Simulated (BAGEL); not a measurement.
# HF/cc-pVTZ (density fitting with cc-pvqz-jkfit) run of CSe (SMILES [C][Se])

What is the energy change on altering one bond length of CSe at HF/cc-pVTZ (density fitting with cc-pvqz-jkfit)? 

Program for the calculation: BAGEL 1.2.2.

1 further run of the same task is left out (set aside as unsound or not needed).

## Step 1: Starting point

CSe has 2 atoms, charge 0, and is taken as a singlet. SMILES: `[C][Se]`. The shape is that of a PBE0-D4/def2-TZVP optimisation.

Bond lengths: C1–Se2 1.671 Å.

## Step 2: A single-point energy at HF/cc-pVTZ (density fitting with cc-pvqz-jkfit)

File calc.json:

```json
{ "bagel" : [

{
  "title" : "molecule",
  "basis" : "cc-pvtz.json",
  "df_basis" : "cc-pvqz-jkfit",
  "angstrom" : true,
  "geometry" : [
    { "atom" : "C", "xyz" : [    0.000000,    0.000000,   -0.008520 ] },
    { "atom" : "Se", "xyz" : [    0.000000,    0.000000,    1.662780 ] }
  ]
},
{ "title" : "hf" },
{ "title" : "print", "file" : "orbitals.molden", "orbitals" : true }

]}
```

The basis set cc-pVTZ is read from a file made from the Basis Set Exchange's data (not shown).

Started as:

```sh
BAGEL_NUM_THREADS=1 BAGEL calc.json > calc.out
```

Log:

```text
* using 1 threads per process

  ===============================================================
  ===============================================================

  *** Geometry ***

  { "atom" : "C", "xyz" : [      0.000000,      0.000000,     -0.016100 ] },
  { "atom" : "Se", "xyz" : [      0.000000,      0.000000,      3.142199 ] },

  Number of auxiliary basis functions:      324

  Since a DF basis is specified, we compute 2- and 3-index integrals:
    o Being stored without compression. Storage requirement is 0.014 GB

  Number of basis functions:       73
  Number of electrons      :       40

    * METHOD: MOLECULE                             0.10

  *** RHF ***

  === Nuclear Repulsion ===
    64.5917255889

      * DIIS with orbital gradients will be used.

  === RHF iteration (cc-pvtz.json) ===
      0      -2437.65471265          0.00479794           0.02
      1      -2437.66660445          0.00185990           0.02
      2      -2437.66881936          0.00091713           0.02
      3      -2437.66923790          0.00044157           0.02
      4      -2437.66933462          0.00018660           0.02
      5      -2437.66935927          0.00005089           0.02
      6      -2437.66936074          0.00000595           0.02
      7      -2437.66936076          0.00000179           0.02
      8      -2437.66936076          0.00000036           0.02
      9      -2437.66936076          0.00000014           0.02
     10      -2437.66936076          0.00000004           0.02
     11      -2437.66936076          0.00000001           0.02
     12      -2437.66936076          0.00000000           0.02
    * SCF iteration converged.

    * Permanent dipole moment:
           (   -0.000000,     0.000000,    -0.685001) a.u.

    * METHOD: HF                                   0.42

    * METHOD: PRINT                                0.01

  ===============================================================
```

Wall time 0.7 s (1 thread of Arm Neoverse V2, shared host); peak memory 0.082 GiB.

## Step 3: The distorted shape at the same level

File input.json:

```json
{ "bagel": [

{
  "title": "molecule",
  "basis": "cc-pvtz.json",
  "df_basis": "cc-pvqz-jkfit",
  "angstrom": "true",
  "geometry": [
    { "atom": "C", "xyz": [       0.000000,       0.000000,      -0.259220 ] },
    { "atom": "Se", "xyz": [       0.000000,       0.000000,       1.662780 ] }
  ]
},

{ "title": "hf" },

{ "title": "print", "file": "orbitals.molden", "orbitals": "true" }

]}
```

The basis set cc-pVTZ is read from a file made from the Basis Set Exchange's data (not shown).

Started as:

```sh
BAGEL_NUM_THREADS=1 BAGEL input.json > input.out
```

Log:

```text
* using 1 threads per process

  ===============================================================
  ===============================================================

  *** Geometry ***

  { "atom" : "C", "xyz" : [      0.000000,      0.000000,     -0.489855 ] },
  { "atom" : "Se", "xyz" : [      0.000000,      0.000000,      3.142199 ] },

  Number of auxiliary basis functions:      324

  Since a DF basis is specified, we compute 2- and 3-index integrals:
    o Being stored without compression. Storage requirement is 0.014 GB

  Number of basis functions:       73
  Number of electrons      :       40

    * METHOD: MOLECULE                             0.10

  *** RHF ***

  === Nuclear Repulsion ===
    56.1665717881

      * DIIS with orbital gradients will be used.

  === RHF iteration (cc-pvtz.json) ===
      0      -2437.58072095          0.01169576           0.02
      1      -2437.55917357          0.01624216           0.02
      2      -2437.62246719          0.00159072           0.02
      3      -2437.62496092          0.00061782           0.02
      4      -2437.62535466          0.00032085           0.02
      5      -2437.62549392          0.00007502           0.02
      6      -2437.62549673          0.00000873           0.02
      7      -2437.62549679          0.00000270           0.02
      8      -2437.62549679          0.00000066           0.02
      9      -2437.62549680          0.00000013           0.02
     10      -2437.62549680          0.00000006           0.02
     11      -2437.62549680          0.00000001           0.02
    * SCF iteration converged.

    * Permanent dipole moment:
           (   -0.000000,     0.000000,    -0.181102) a.u.

    * METHOD: HF                                   0.39

    * METHOD: PRINT                                0.01

  ===============================================================
```

It took 0.66 s on 1 thread of Arm Neoverse V2, shared host; peak memory 0.14 GiB.

## Step 4: What came out

Level: HF/cc-pVTZ (density fitting with cc-pvqz-jkfit).

| quantity | value |
| --- | --- |
| first shape: total energy | -2437.66936 Eh |
| first shape: dipole moment | 1.74 D |
| first shape: HOMO energy | -11.55 eV |
| first shape: LUMO energy | 1.24 eV |
| first shape: HOMO–LUMO gap | 12.78 eV |
| distorted shape: total energy | -2437.62550 Eh |
| distorted shape: dipole moment | 0.46 D |
| distorted shape: HOMO energy | -10.57 eV |
| distorted shape: LUMO energy | 0.28 eV |
| distorted shape: HOMO–LUMO gap | 10.85 eV |
| energy change with the C1–Se2 bond stretched from 1.671 to 1.922 Å | 1.194 eV |

**Reading.** With the C1–Se2 bond stretched from 1.671 to 1.922 Å the energy rises by 1.19 eV (28 kcal/mol). The first shape isn't relaxed at this level, so the change isn't measured from a minimum.
